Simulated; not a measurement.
# YBrO: the cost of one run

Computed with an electronic-structure code (DFT PBE, scalar-relativistic, plane waves, PAW, unless a step's input says otherwise).

## (1) The structure to begin with

Symmetry: P4/nmm, No. 129, tetragonal system. Conventional cell: a = 3.841 Å, b = 3.841 Å, c = 8.643 Å, α = 90.00°, β = 90.00°, γ = 90.00°. Y (site symmetry 4mm) has 4 O at 2.23 Å and 4 Br at 3.18 Å as nearest neighbours. Around Br (site symmetry 4mm) lie 4 Y at 3.18 Å. Around O (site symmetry -4m2) lie 4 Y at 2.23 Å.

As a file:

```cif
data_structure
_symmetry_space_group_name_H-M 'P4/nmm:1'
_symmetry_Int_Tables_number 129
_cell_length_a 3.8409
_cell_length_b 3.8409
_cell_length_c 8.6432
_cell_angle_alpha 90.000
_cell_angle_beta 90.000
_cell_angle_gamma 90.000
_cell_volume 127.51
loop_
_atom_site_label
_atom_site_type_symbol
_atom_site_symmetry_multiplicity
_atom_site_Wyckoff_symbol
_atom_site_fract_x
_atom_site_fract_y
_atom_site_fract_z
_atom_site_occupancy
Y1 Y 2 c 0.00000 0.50000 0.13019 1
Br1 Br 2 c 0.00000 0.50000 0.67878 1
O1 O 2 a 0.00000 0.00000 0.00000 1
```

This is candidate A: structure listed in a database for this formula (P4/nmm, No. 129).

(A quick probe on a coarse mesh, which set the mesh and smearing, is not shown.)

## (3) Full relaxation (candidate A)

input.yaml

```yaml
crystal:
  lattice:
    - [3.84086706, 0.0, 0.0]
    - [0.0, 3.84086706, 0.0]
    - [0.0, 0.0, 8.64318404]
  atoms:
    - { symbol: "Y", position: [0.0, 0.5, 0.13018625] }
    - { symbol: "Y", position: [0.5, 0.0, 0.86981375] }
    - { symbol: Br, position: [0.0, 0.5, 0.67877723] }
    - { symbol: Br, position: [0.5, 0.0, 0.32122277] }
    - { symbol: O, position: [0.0, 0.0, 0.0] }
    - { symbol: O, position: [0.5, 0.5, 0.0] }
basis:
  ecutwfc: 420
kpoints:
  mp_grid: { grid: [6, 6, 4] }
hamiltonian:
  xc: pbe
scf:
  occupations: { method: gaussian, width: 0.02 }
output:
  forces: true
  stress: true
  eigenvalues: true
relax:
  adjacent_minimum: "off"
  f_tol: 0.01
  max_steps: 80
  cell: { stress_tol: 0.05 }
```

Run with:

```bash
$ dft run input.yaml --threads 1 --pin off --max-ram 2560MiB --backend cpu --events-out ev --progress --plain --runs-dir out
```

**Question.** How long does this run take on 1 thread of Intel Xeon 6975P-C (Granite Rapids), shared host, and how much memory does it need?

About 52 s, with a peak of 0.5 GiB.
